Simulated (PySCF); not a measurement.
# C₂H₆Se: NMR shieldings, relativistic core levels, spin-spin couplings

Wanted: NMR shieldings, relativistic core levels, spin-spin couplings for C₂H₆Se (`C[Se]C`).

Programs: PySCF 2.14.0, with routines of our own; each step states its level. All values are computed. Atoms count from 0.

### 1 The system as given

9 atoms, charge 0, multiplicity 1; geometry from: GFN2-xTB.

### 2 Optimising the geometry at PBE0-D3(BJ)/def2-SVP

The job: settings as JSON, then the geometry in Å.

```
{"job": {"xc": "PBE0", "basis": "def2-SVP", "d3": "d3bj", "grid": 1, "maxiter": 30, "shake": 0.01, "kind": "geom"}, "charge": 0, "multiplicity": 1}
C      1.393720     0.375040     0.350790
Se     0.082240     0.590430    -1.112080
C     -1.390080    -0.396100    -0.276720
H      1.605100    -0.653670     0.507230
H      2.283670     0.901490     0.039060
H      0.963140     0.861860     1.243900
H     -1.036610    -1.416350    -0.076480
H     -2.194420    -0.385620    -0.961780
H     -1.648950     0.105760     0.679580
```

On the command line:

```
$ OMP_NUM_THREADS=1 python heavy_run.py task.json out
```

The driver reads the jobs from task.json and runs them one after another.

Output:

```text
step   0  E = -2480.63534775  max force = 0.035022
step   1  E = -2480.63839772  max force = 0.010460
step   2  E = -2480.63888298  max force = 0.002522
step   3  E = -2480.63895451  max force = 0.001012
step   4  E = -2480.63899040  max force = 0.000976
step   5  E = -2480.63902204  max force = 0.001119
step   6  E = -2480.63902692  max force = 0.000515
step   7  E = -2480.63902748  max force = 0.000053
optimisation converged
```

It took 33 s on 1 thread of Arm Neoverse N1, shared host.

Along the way:

```
step  energy from step 0 (eV)  largest force component (eV/Å)
   0                   0.0000                          1.8009
   1                  -0.0830                          0.5379
   2                  -0.0962                          0.1297
   3                  -0.0981                          0.0520
   4                  -0.0991                          0.0502
   5                  -0.1000                          0.0575
   6                  -0.1001                          0.0265
   7                  -0.1001                          0.0027
```

Distances of close pairs at the start and the end, largest changes first:

```
  bond  before (Å)  after (Å)  change (Å)
 C2–H7       1.057      1.099      +0.042
 C0–H3       1.062      1.099      +0.037
C0–Se1       1.976      1.940      -0.036
Se1–C2       1.959      1.940      -0.019
 C0–H4       1.080      1.099      +0.019
 C2–H8       1.111      1.099      -0.012
 C0–H5       1.105      1.099      -0.005
 C2–H6       1.098      1.099      +0.001
```

Where it ended (Å):

```
C     1.20307    0.59439    0.61107
Se    0.20622    0.65990   -1.05221
C    -1.18799   -0.58864   -0.54048
H     1.57363   -0.42209    0.80483
H     2.06052    1.27238    0.50160
H     0.58276    0.93615    1.45157
H    -0.76344   -1.57695   -0.31478
H    -1.87074   -0.68039   -1.39630
H    -1.74992   -0.21285    0.32608
```

```
                         at the end point                 value
  point group (found at 0.08 Å tolerance)                   C2v
rotational constants (GHz, main isotopes)  11.432, 6.871, 4.544
                        dipole moment (D)                  1.45
```

### 3 NMR shieldings: BLYP/pcSseg-1 Se:x2c-TZVPall-2c (BLYP; scale 0.99), spin-free

The job: settings as JSON, then the geometry in Å.

```
{"job": {"kind": "hnmr", "xc": "BLYP", "basis": {"default": "pcSseg-1", "Se": "x2c-TZVPall-2c"}, "rel": "sf"}, "charge": 0, "multiplicity": 1}
C      1.191038     0.588447     0.604957
Se     0.204162     0.653300    -1.041688
C     -1.176107    -0.582751    -0.535071
H      1.557889    -0.417870     0.796782
H      2.039919     1.259659     0.496579
H      0.576935     0.926784     1.437053
H     -0.755803    -1.561184    -0.311627
H     -1.852032    -0.673583    -1.382335
H     -1.732422    -0.210718     0.322818
```

Method: BLYP/pcSseg-1 Se:x2c-TZVPall-2c GIAO NMR shielding, spin-free X2C, Gaussian nuclei, gas phase.

Output:

```text
spin-free SCF
coarse grid: 32528 points
cycle   1  E = -2509.6845630596  dE =  3.380e-02  |g| = 5.194e-01  |ddm| = 2.600e+00
cycle   2  E = -2509.5906114463  dE =  9.395e-02  |g| = 7.824e-01  |ddm| = 1.046e+00
cycle   3  E = -2509.7397106817  dE = -1.491e-01  |g| = 1.165e-01  |ddm| = 6.694e-01
cycle   4  E = -2509.7437315882  dE = -4.021e-03  |g| = 2.154e-02  |ddm| = 1.408e-01
cycle   5  E = -2509.7438376756  dE = -1.061e-04  |g| = 9.230e-03  |ddm| = 3.137e-02
cycle   6  E = -2509.7438481871  dE = -1.051e-05  |g| = 1.095e-03  |ddm| = 7.589e-03
cycle   7  E = -2509.7438484371  dE = -2.500e-07  |g| = 1.451e-04  |ddm| = 1.232e-03
final grid: 67728 points
cycle   8  E = -2509.7437914042  dE = -1.775e-07  |g| = 1.865e-04  |ddm| = 1.942e-03
cycle   9  E = -2509.7437914013  dE =  2.981e-09  |g| = 2.524e-04  |ddm| = 3.672e-04
cycle  10  E = -2509.7437914101  dE = -8.823e-09  |g| = 1.525e-05  |ddm| = 1.965e-04
converged SCF energy = -2509.7437914101
check of the scalar solution
cycle   1  E = -2509.7437914101  dE = -2.510e+03  |FDS-SDF| = 1.525e-05
cycle   2  E = -2509.7437914100  dE =  3.638e-11  |FDS-SDF| = 1.901e-05
converged, E = -2509.7437914100

Field gradients (au) and densities at the nuclei (bohr^-3)
atom        Vxx        Vyy        Vzz        centre      nuclear mean
  0 C     -0.0974    -0.1134     0.2108        114.370        114.370
  1 Se     1.8620     4.9611    -6.8231      35213.364      35189.743
  2 C     -0.0974    -0.1135     0.2108        114.370        114.370
  3 H     -0.1550    -0.1571     0.3122          0.391          0.391
  4 H     -0.1536    -0.1600     0.3136          0.389          0.389
  5 H     -0.1550    -0.1572     0.3122          0.391          0.391
  6 H     -0.1551    -0.1572     0.3123          0.391          0.391
  7 H     -0.1536    -0.1599     0.3135          0.389          0.389
  8 H     -0.1551    -0.1572     0.3123          0.391          0.391
without picture change
  1 Se                          -7.0396                     53021.687

Core orbital energies (eV)
atom   shell        mean    spread
  1 Se 1s       -12493.379   0.000
  1 Se 2s        -1605.456   0.000
  1 Se 3s         -211.489   0.000
  1 Se 4s          -17.847   0.000
  1 Se 2p        -1412.521   0.123
  1 Se 3p         -151.175   0.382
  1 Se 3d          -51.548   0.358

vertical triplet (scalar unrestricted SCF): 4.440 eV

Shielding tensors (ppm)
atom      isotropic    diamagn.    paramagn.     s11        s22        s33       span
  0 C       158.11      245.07      -86.96     140.55     154.75     179.01      38.46
  1 Se     1644.06     3012.16    -1368.11    1417.44    1424.62    2090.11     672.67
  2 C       158.11      245.09      -86.98     140.55     154.77     179.02      38.48
  3 H        29.64       29.92       -0.28      24.17      27.39      37.37      13.20
  4 H        29.98       28.37        1.61      24.99      26.79      38.16      13.17
  5 H        29.66       29.91       -0.26      24.20      27.39      37.37      13.17
  6 H        29.65       29.95       -0.30      24.19      27.39      37.37      13.18
  7 H        29.98       28.41        1.57      24.99      26.79      38.16      13.17
  8 H        29.65       29.92       -0.27      24.18      27.39      37.37      13.19
```

Wall time 22 s (1 thread of Arm Neoverse N1, shared host).

All coordinates were scaled by 0.99, so these values belong to a distorted geometry and are kept out of the summary.

### 4 Relativistic core levels: B97-D/pcJ-1 Se:dyall-v2z, spin–orbit

The job: settings as JSON, then the geometry in Å.

```
{"job": {"kind": "hxps", "xc": "B97-D", "basis": {"default": "pcJ-1", "Se": "dyall-v2z"}, "rel": "so", "holes": [[1, "3d"]], "snso": false}, "charge": 0, "multiplicity": 1}
C      1.203069     0.594391     0.611068
Se     0.206224     0.659899    -1.052210
C     -1.187987    -0.588637    -0.540476
H      1.573625    -0.422091     0.804830
H      2.060524     1.272383     0.501595
H      0.582763     0.936145     1.451569
H     -0.763437    -1.576954    -0.314775
H     -1.870739    -0.680387    -1.396298
H     -1.749921    -0.212846     0.326079
```

Method: B97-D/pcJ-1 Se:dyall-v2z core ionisation, delta-SCF with one localised hole, X2C with spin-orbit coupling, one-electron part alone, Gaussian nuclei, gas phase.

Output:

```text
spin-free SCF
coarse grid: 32528 points
cycle   1  E = -2510.8409374612  dE = -1.328e-01  |g| = 6.491e-01  |ddm| = 2.316e+00
cycle   2  E = -2510.7970120077  dE =  4.393e-02  |g| = 6.627e-01  |ddm| = 8.543e-01
cycle   3  E = -2510.8754620043  dE = -7.845e-02  |g| = 1.882e-01  |ddm| = 5.778e-01
cycle   4  E = -2510.8823780649  dE = -6.916e-03  |g| = 1.162e-01  |ddm| = 2.410e-01
cycle   5  E = -2510.8846942500  dE = -2.316e-03  |g| = 1.124e-02  |ddm| = 9.451e-02
cycle   6  E = -2510.8847207894  dE = -2.654e-05  |g| = 1.891e-03  |ddm| = 1.291e-02
cycle   7  E = -2510.8847219091  dE = -1.120e-06  |g| = 3.398e-04  |ddm| = 2.726e-03
final grid: 67728 points
cycle   8  E = -2510.8847292662  dE = -3.534e-07  |g| = 1.366e-03  |ddm| = 2.220e-03
cycle   9  E = -2510.8847292679  dE = -1.736e-09  |g| = 2.472e-04  |ddm| = 5.529e-04
cycle  10  E = -2510.8847292695  dE = -1.532e-09  |g| = 2.248e-04  |ddm| = 5.094e-04
cycle  11  E = -2510.8847292828  dE = -1.338e-08  |g| = 5.711e-05  |ddm| = 2.529e-04
cycle  12  E = -2510.8847292835  dE = -6.075e-10  |g| = 9.123e-06  |ddm| = 4.479e-05
converged SCF energy = -2510.8847292835
two-component SCF
cycle   1  E = -2510.8219523009  dE = -2.511e+03  |FDS-SDF| = 2.068e+01
cycle   2  E = -2510.9582010805  dE = -1.362e-01  |FDS-SDF| = 7.779e-03
cycle   3  E = -2510.9582010705  dE =  9.991e-09  |FDS-SDF| = 2.941e-03
cycle   4  E = -2510.9582011834  dE = -1.129e-07  |FDS-SDF| = 2.009e-03
cycle   5  E = -2510.9582013770  dE = -1.936e-07  |FDS-SDF| = 1.149e-04
cycle   6  E = -2510.9582013781  dE = -1.138e-09  |FDS-SDF| = 7.190e-05
converged, E = -2510.9582013781

Field gradients (au) and densities at the nuclei (bohr^-3)
atom        Vxx        Vyy        Vzz        centre      nuclear mean
  0 C     -0.0915    -0.1049     0.1963        125.289        125.286
  1 Se     2.0137     5.1179    -7.1316      36614.528      36564.675
  2 C     -0.0914    -0.1050     0.1964        125.289        125.286
  3 H     -0.1389    -0.1444     0.2833          0.487          0.487
  4 H     -0.1371    -0.1478     0.2849          0.485          0.485
  5 H     -0.1389    -0.1445     0.2833          0.487          0.487
  6 H     -0.1389    -0.1445     0.2834          0.487          0.487
  7 H     -0.1370    -0.1477     0.2848          0.485          0.485
  8 H     -0.1389    -0.1445     0.2834          0.487          0.487
without picture change
  1 Se                          -7.3599                     58395.584

Core orbital energies (eV)
atom   shell        mean    spread
  1 Se 1s       -12484.531   0.000
  1 Se 2s        -1606.393   0.000
  1 Se 3s         -212.548   0.000
  1 Se 4s          -17.883   0.000
  1 Se 2p1/2     -1443.942   0.000
  1 Se 2p3/2     -1399.985   0.082
  1 Se 3p1/2      -156.507   0.000
  1 Se 3p3/2      -150.259   0.268
  1 Se 3d3/2       -53.349   0.284
  1 Se 3d5/2       -52.107   0.365

hole in 3d5/2 of atom 1
cycle   1  E = -2508.3318794583  dE = -2.508e+03  |FDS-SDF| = 2.092e+00
cycle   2  E = -2508.0721397327  dE =  2.597e-01  |FDS-SDF| = 2.838e+00
cycle   3  E = -2508.6689221085  dE = -5.968e-01  |FDS-SDF| = 2.085e-01
cycle   4  E = -2508.6654396384  dE =  3.482e-03  |FDS-SDF| = 2.250e-01
cycle   5  E = -2508.6790482279  dE = -1.361e-02  |FDS-SDF| = 1.395e-02
cycle   6  E = -2508.6790868808  dE = -3.865e-05  |FDS-SDF| = 5.755e-03
cycle   7  E = -2508.6790954929  dE = -8.612e-06  |FDS-SDF| = 1.445e-03
cycle   8  E = -2508.6790959553  dE = -4.624e-07  |FDS-SDF| = 6.182e-04
cycle   9  E = -2508.6790960577  dE = -1.024e-07  |FDS-SDF| = 4.961e-05
cycle  10  E = -2508.6790960580  dE = -2.137e-10  |FDS-SDF| = 1.148e-05
converged, E = -2508.6790960580

Core binding energies (eV)
atom   line    delta-SCF   -orbital   splitting
  1 Se 3d5/2      62.076      52.11     1.242
```

Wall time 34 s (1 thread of Arm Neoverse N1, shared host).

From this job:

```
                       quantity       value
energy from spin-orbit coupling  -0.0735 Eh
```

### 5 NMR shieldings: B3LYP/pcSseg-1 Se:Sapporo-DKH3-DZP-2012, spin-free

The job: settings as JSON, then the geometry in Å.

```
{"job": {"kind": "hnmr", "xc": "B3LYP", "basis": {"default": "pcSseg-1", "Se": "Sapporo-DKH3-DZP-2012"}, "rel": "sf"}, "charge": 0, "multiplicity": 1}
C      1.191038     0.588447     0.604957
Se     0.204162     0.653300    -1.041688
C     -1.176107    -0.582751    -0.535071
H      1.557889    -0.417870     0.796782
H      2.039919     1.259659     0.496579
H      0.576935     0.926784     1.437053
H     -0.755803    -1.561184    -0.311627
H     -1.852032    -0.673583    -1.382335
H     -1.732422    -0.210718     0.322818
```

Level: B3LYP/pcSseg-1 Se:Sapporo-DKH3-DZP-2012 GIAO NMR shielding, spin-free X2C, Gaussian nuclei, gas phase.

Output:

```text
spin-free SCF
coarse grid: 32528 points
cycle   1  E = -2509.6840022827  dE =  5.850e-02  |g| = 3.213e-01  |ddm| = 2.649e+00
cycle   2  E = -2509.6790858669  dE =  4.916e-03  |g| = 3.468e-01  |ddm| = 6.316e-01
cycle   3  E = -2509.7078389786  dE = -2.875e-02  |g| = 6.189e-02  |ddm| = 2.951e-01
cycle   4  E = -2509.7087197192  dE = -8.807e-04  |g| = 1.086e-02  |ddm| = 7.746e-02
cycle   5  E = -2509.7087372461  dE = -1.753e-05  |g| = 5.721e-03  |ddm| = 1.567e-02
cycle   6  E = -2509.7087400430  dE = -2.797e-06  |g| = 5.899e-04  |ddm| = 4.014e-03
final grid: 67728 points
cycle   7  E = -2509.7088137008  dE = -1.155e-07  |g| = 6.198e-04  |ddm| = 1.578e-03
cycle   8  E = -2509.7088136938  dE =  7.094e-09  |g| = 7.256e-04  |ddm| = 6.228e-04
cycle   9  E = -2509.7088137253  dE = -3.157e-08  |g| = 3.832e-05  |ddm| = 3.465e-04
cycle  10  E = -2509.7088137257  dE = -3.242e-10  |g| = 1.562e-05  |ddm| = 4.979e-05
converged SCF energy = -2509.7088137257
check of the scalar solution
cycle   1  E = -2509.7088137257  dE = -2.510e+03  |FDS-SDF| = 1.562e-05
cycle   2  E = -2509.7088137256  dE =  3.047e-11  |FDS-SDF| = 2.077e-05
converged, E = -2509.7088137256

Field gradients (au) and densities at the nuclei (bohr^-3)
atom        Vxx        Vyy        Vzz        centre      nuclear mean
  0 C     -0.1064    -0.1220     0.2284        114.441        114.441
  1 Se     1.7404     5.0189    -6.7593      39008.577      38956.700
  2 C     -0.1063    -0.1221     0.2284        114.441        114.441
  3 H     -0.1538    -0.1578     0.3116          0.388          0.388
  4 H     -0.1519    -0.1614     0.3133          0.386          0.386
  5 H     -0.1538    -0.1579     0.3116          0.388          0.388
  6 H     -0.1538    -0.1579     0.3117          0.388          0.388
  7 H     -0.1518    -0.1614     0.3132          0.386          0.386
  8 H     -0.1538    -0.1579     0.3117          0.388          0.388
without picture change
  1 Se                          -6.9813                     61865.144

Core orbital energies (eV)
atom   shell        mean    spread
  1 Se 1s       -12540.056   0.000
  1 Se 2s        -1623.156   0.000
  1 Se 3s         -219.192   0.000
  1 Se 4s          -19.810   0.000
  1 Se 2p        -1427.436   0.107
  1 Se 3p         -157.459   0.379
  1 Se 3d          -55.335   0.382

Shielding tensors (ppm)
atom      isotropic    diamagn.    paramagn.     s11        s22        s33       span
  0 C       162.90      244.51      -81.61     145.27     160.38     183.05      37.78
  1 Se     1688.09     3013.26    -1325.16    1442.74    1470.85    2150.69     707.95
  2 C       162.90      244.55      -81.64     145.26     160.39     183.05      37.79
  3 H        29.71       29.72       -0.01      24.01      27.33      37.79      13.78
  4 H        29.98       28.69        1.29      24.57      26.64      38.73      14.16
  5 H        29.72       29.72        0.00      24.03      27.34      37.79      13.76
  6 H        29.72       29.76       -0.04      24.03      27.33      37.79      13.77
  7 H        29.98       28.73        1.25      24.57      26.64      38.72      14.16
  8 H        29.72       29.74       -0.02      24.02      27.34      37.80      13.78
```

It took 18 s on 1 thread of Arm Neoverse N1, shared host.

All coordinates were scaled by 0.99, so these values belong to a distorted geometry and are kept out of the summary.

### 6 Relativistic core levels: CAM-B3LYP/pcJ-1 Se:dyall-v2z, spin–orbit

The job: settings as JSON, then the geometry in Å.

```
{"job": {"kind": "hxps", "xc": "CAM-B3LYP", "basis": {"default": "pcJ-1", "Se": "dyall-v2z"}, "rel": "so", "holes": [[1, "3d"]], "snso": false}, "charge": 0, "multiplicity": 1}
C      1.203069     0.594391     0.611068
Se     0.206224     0.659899    -1.052210
C     -1.187987    -0.588637    -0.540476
H      1.573625    -0.422091     0.804830
H      2.060524     1.272383     0.501595
H      0.582763     0.936145     1.451569
H     -0.763437    -1.576954    -0.314775
H     -1.870739    -0.680387    -1.396298
H     -1.749921    -0.212846     0.326079
```

Method: CAM-B3LYP/pcJ-1 Se:dyall-v2z core ionisation, delta-SCF with one localised hole, X2C with spin-orbit coupling, one-electron part alone, Gaussian nuclei, gas phase.

Output:

```text
spin-free SCF
coarse grid: 32528 points
cycle   1  E = -2509.8583372390  dE = -7.962e-02  |g| = 2.219e-01  |ddm| = 2.243e+00
cycle   2  E = -2509.8682867873  dE = -9.950e-03  |g| = 8.207e-02  |ddm| = 3.558e-01
cycle   3  E = -2509.8698216018  dE = -1.535e-03  |g| = 2.154e-02  |ddm| = 1.093e-01
cycle   4  E = -2509.8699153670  dE = -9.377e-05  |g| = 1.297e-02  |ddm| = 2.546e-02
cycle   5  E = -2509.8699321475  dE = -1.678e-05  |g| = 1.188e-03  |ddm| = 5.570e-03
cycle   6  E = -2509.8699326443  dE = -4.967e-07  |g| = 2.804e-04  |ddm| = 2.130e-03
final grid: 67728 points
cycle   7  E = -2509.8700194715  dE = -7.646e-08  |g| = 2.608e-04  |ddm| = 8.355e-04
cycle   8  E = -2509.8700194737  dE = -2.173e-09  |g| = 3.057e-04  |ddm| = 3.347e-04
cycle   9  E = -2509.8700194808  dE = -7.127e-09  |g| = 1.885e-05  |ddm| = 1.270e-04
converged SCF energy = -2509.8700194808
two-component SCF
cycle   1  E = -2509.8073516812  dE = -2.510e+03  |FDS-SDF| = 2.066e+01
cycle   2  E = -2509.9432169889  dE = -1.359e-01  |FDS-SDF| = 7.995e-02
cycle   3  E = -2509.9433751675  dE = -1.582e-04  |FDS-SDF| = 5.090e-03
cycle   4  E = -2509.9433979537  dE = -2.279e-05  |FDS-SDF| = 2.691e-03
cycle   5  E = -2509.9434034807  dE = -5.527e-06  |FDS-SDF| = 1.767e-03
cycle   6  E = -2509.9434066066  dE = -3.126e-06  |FDS-SDF| = 3.861e-04
cycle   7  E = -2509.9434068985  dE = -2.920e-07  |FDS-SDF| = 9.980e-05
cycle   8  E = -2509.9434069098  dE = -1.130e-08  |FDS-SDF| = 5.174e-05
converged, E = -2509.9434069098

Field gradients (au) and densities at the nuclei (bohr^-3)
atom        Vxx        Vyy        Vzz        centre      nuclear mean
  0 C     -0.0980    -0.1123     0.2103        125.975        125.973
  1 Se     1.9142     5.4325    -7.3467      36625.235      36576.758
  2 C     -0.0979    -0.1124     0.2103        125.975        125.973
  3 H     -0.1385    -0.1448     0.2833          0.479          0.479
  4 H     -0.1365    -0.1482     0.2848          0.477          0.477
  5 H     -0.1385    -0.1449     0.2834          0.479          0.479
  6 H     -0.1385    -0.1449     0.2834          0.479          0.479
  7 H     -0.1365    -0.1482     0.2847          0.477          0.477
  8 H     -0.1385    -0.1449     0.2835          0.479          0.479
without picture change
  1 Se                          -7.5831                     58392.316

Core orbital energies (eV)
atom   shell        mean    spread
  1 Se 1s       -12540.785   0.000
  1 Se 2s        -1623.970   0.000
  1 Se 3s         -221.150   0.000
  1 Se 4s          -21.813   0.000
  1 Se 2p1/2     -1457.668   0.000
  1 Se 2p3/2     -1413.466   0.073
  1 Se 3p1/2      -163.680   0.000
  1 Se 3p3/2      -157.352   0.252
  1 Se 3d3/2       -58.090   0.291
  1 Se 3d5/2       -56.827   0.375

hole in 3d5/2 of atom 1
cycle   1  E = -2507.3610209716  dE = -2.507e+03  |FDS-SDF| = 2.081e+00
cycle   2  E = -2507.4795817823  dE = -1.186e-01  |FDS-SDF| = 2.160e+00
cycle   3  E = -2507.7035477245  dE = -2.240e-01  |FDS-SDF| = 1.379e-01
cycle   4  E = -2507.7059082586  dE = -2.361e-03  |FDS-SDF| = 2.476e-02
cycle   5  E = -2507.7060394354  dE = -1.312e-04  |FDS-SDF| = 8.298e-03
cycle   6  E = -2507.7060593208  dE = -1.989e-05  |FDS-SDF| = 1.827e-03
cycle   7  E = -2507.7060608811  dE = -1.560e-06  |FDS-SDF| = 4.817e-04
cycle   8  E = -2507.7060611383  dE = -2.572e-07  |FDS-SDF| = 1.816e-04
cycle   9  E = -2507.7060611803  dE = -4.208e-08  |FDS-SDF| = 9.654e-05
converged, E = -2507.7060611803

Core binding energies (eV)
atom   line    delta-SCF   -orbital   splitting
  1 Se 3d5/2      60.939      56.83     1.263
```

Wall time 82 s (1 thread of Arm Neoverse N1, shared host); peak memory 0.96 GiB.

Key values:

```
                       quantity       value
energy from spin-orbit coupling  -0.0734 Eh
```

(Continued in part 2 of 2.)
